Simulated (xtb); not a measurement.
**CH5ClNSn (SMILES C[NH][SnH][Cl]): a first try and a second**

Aim: the energy of CH5ClNSn at GFN1-xTB.

Program for the calculation: xtb 6.7.1.

### Step 1. The structure to begin with

CH5ClNSn has 9 atoms, charge 0, and is taken as a doublet. SMILES: `C[NH][SnH][Cl]`. Geometry: a GFN2-xTB relaxation, a rough one for these elements and not checked as a minimum. This is one conformer, not always the lowest.

Bond lengths: C1–N2 1.425 Å, N2–Sn3 2.168 Å, Sn3–Cl4 2.374 Å, C1–H5 1.088 Å, C1–H6 1.096 Å, C1–H7 1.097 Å, N2–H8 1.013 Å, Sn3–H9 1.926 Å. Some angles: C1–N2–Sn3 129.8°, N2–Sn3–Cl4 96.6°, C1–N2–H8 110.0°, Sn3–N2–H8 116.8°, N2–C1–H5 109.2°, N2–C1–H6 110.0°, N2–C1–H7 112.4°, N2–Sn3–H9 86.1°, Cl4–Sn3–H9 103.4°, H5–C1–H6 108.7°.

### Step 2. Try one

coord reads:

```
$coord
     -0.626255237701      2.236188512315      0.442762831000  c
     -1.100236344280     -0.227711998017     -0.535378308368  n
      1.529487633488     -3.074055281451     -1.866104548068  sn
      4.961797193646     -1.868636781075      0.758989600695  cl
      1.322978362589      2.346586312515      1.084381542094  h
     -1.875609870475      2.611809374107      2.050220564390  h
     -0.977574221530      3.724102171061     -0.956522672502  h
     -2.897384786060     -0.339545990073     -1.187844047417  h
     -0.337221626939     -5.408717422120      0.209495038176  h
$end
```

The run is started by

```
xtb coord -u 1 --iterations 3 --gfn 1 > xtb.out
```

Output:

```text
* xtb version 6.7.1
   ID    Z sym.   atoms
    1    6 c      1
    2    7 n      2
    3   50 sn     3
    4   17 cl     4
    5    1 h      5-9

           -------------------------------------------------
          |                Calculation Setup                |
           -------------------------------------------------

          program call               : xtb coord -u 1 --iterations 3 --gfn 1
          coordinate file            : coord
          omp threads                :                     1

           -------------------------------------------------
          |                 G F N 1 - x T B                 |
           -------------------------------------------------

[... 2 lines left out ...]
        zeta-weighting                 0.000000
[... 33 lines left out ...]
          :  -> SCF convergence          0.1000000E-05 Eh   :
          :  -> wf. convergence          0.2000000E-04 e    :
[... 10 lines left out ...]
   *** convergence criteria cannot be satisfied within 3 iterations ***
[... 1 line left out ...]
         #    Occupation            Energy/Eh            Energy/eV
      -------------------------------------------------------------
         1        2.0000           -0.9372570             -25.5041
       ...           ...                  ...                  ...
         7        2.0000           -0.5163694             -14.0511
         8        2.0000           -0.4724663             -12.8565
         9        2.0000           -0.4642954             -12.6341
[... 8 lines of this table left out ...]
        18                         -0.0920559              -2.5050
       ...                                ...                  ...
        36                          0.6114684              16.6389
      -------------------------------------------------------------
                  HL-Gap            0.1745965 Eh            4.7510 eV
             Fermi-level           -0.3511937 Eh           -9.5565 eV

 SCC (total)                   0 d,  0 h,  0 min,  0.017 sec
 SCC setup                      ...        0 min,  0.000 sec (  0.853%)
 Dispersion                     ...        0 min,  0.000 sec (  0.382%)
 classical contributions        ...        0 min,  0.000 sec (  0.178%)
 integral evaluation            ...        0 min,  0.004 sec ( 25.678%)
 iterations                     ...        0 min,  0.002 sec ( 12.241%)
 molecular gradient             ...        0 min,  0.009 sec ( 56.639%)
 printout                       ...        0 min,  0.001 sec (  3.909%)

########################################################################
[ERROR] Program stopped due to fatal error
-3- Single point calculation terminated
-2- xtb_calculator_singlepoint: Electronic structure method terminated
-1- scf: Self consistent charge iterator did not converge
########################################################################
```

Standard error:

```text
ERROR STOP
Error termination. Backtrace:
abnormal termination of xtb
```

Run time: 0.12 s. Hardware: 1 thread of Intel Xeon at 2.70GHz, shared host.

### Step 3. Diagnosis

No converged result was reached.

The log says `1- scf: Self consistent charge iterator did not converge`. In place of `xtb coord -u 1 --iterations 3 --gfn 1 > xtb.out` the sound input has `xtb --scc --gfn 1 --iterations 12 -I xcontrol -- coord > run.log 2> xtb.err`. These settings are changed for another try.

### Step 4. Second attempt

xcontrol reads:

```
$chrg 0
$spin 1
$end
```

coord is that of step 2.

The run is started by

```
xtb --scc --gfn 1 --iterations 12 -I xcontrol -- coord > run.log 2> xtb.err
```

Output:

```text
* xtb version 6.7.1
[...]
          :  # basis functions                  38          :
[...]
          :  # electrons                        25          :
[...]
          :  Hamiltonian                  GFN1-xTB          :
[...]
          :  net charge                          0          :
          :  unpaired electrons                  1          :
[...]
   *** convergence criteria satisfied after 11 iterations ***
[...]
         ::                     SUMMARY                     ::
         :::::::::::::::::::::::::::::::::::::::::::::::::::::
         :: total energy             -14.754480997484 Eh    ::
         :: gradient norm              0.032903082521 Eh/a0 ::
         :: HOMO-LUMO gap              4.960298821578 eV    ::
         ::.................................................::
         :: SCC energy               -14.834823076402 Eh    ::
         :: -> electrostatic           0.017574409016 Eh    ::
         :: repulsion energy           0.083513235620 Eh    ::
         :: dispersion energy         -0.003171156703 Eh    ::
         :: halogen bond corr.         0.000000000000 Eh    ::
         :: add. restraining           0.000000000000 Eh    ::
         :: total charge               0.000000000000 e     ::
         :::::::::::::::::::::::::::::::::::::::::::::::::::::
[...]
        13        1.0000           -0.3925678             -10.6823 (HOMO)
        14                         -0.2102802              -5.7220 (LUMO)
[...]
     #   Z sym  total        # sym  WBO       # sym  WBO       # sym  WBO
 ---------------------------------------------------------------------------
     1   6 c    3.972 --     2 n    1.038     5 h    0.991     7 h    0.963
                             6 h    0.953
     2   7 n    3.086 --     1 c    1.038     8 h    0.956     3 sn   0.795
                             9 h    0.166
     3  50 sn   2.540 --     4 cl   0.999     2 n    0.795     9 h    0.722
     4  17 cl   1.168 --     3 sn   0.999
     5   1 h    1.014 --     1 c    0.991
     6   1 h    1.008 --     1 c    0.953
     7   1 h    1.007 --     1 c    0.963
     8   1 h    0.966 --     2 n    0.956
     9   1 h    0.963 --     3 sn   0.722     2 n    0.166
 ---------------------------------------------------------------------------
[...]
          | TOTAL ENERGY              -14.754480997484 Eh   |
          | GRADIENT NORM               0.032903082521 Eh/α |
          | HOMO-LUMO GAP               4.960298821578 eV   |
           -------------------------------------------------
[...]
```

Standard error:

```text
normal termination of xtb
```

It took 0.078 s on 1 thread of Intel Xeon at 2.70GHz, shared host.

### Step 5. Summary of results

At GFN1-xTB:

| quantity | value |
| --- | --- |
| total energy | -14.75448 Eh |
| dipole moment | 5.53 D |
| HOMO energy (partly filled) | -10.68 eV |
| LUMO energy | -5.72 eV |
| dispersion energy | -8.33 kJ/mol |

**Reading.** Mulliken charges run from -0.36 on N2 to +0.31 on Sn3.
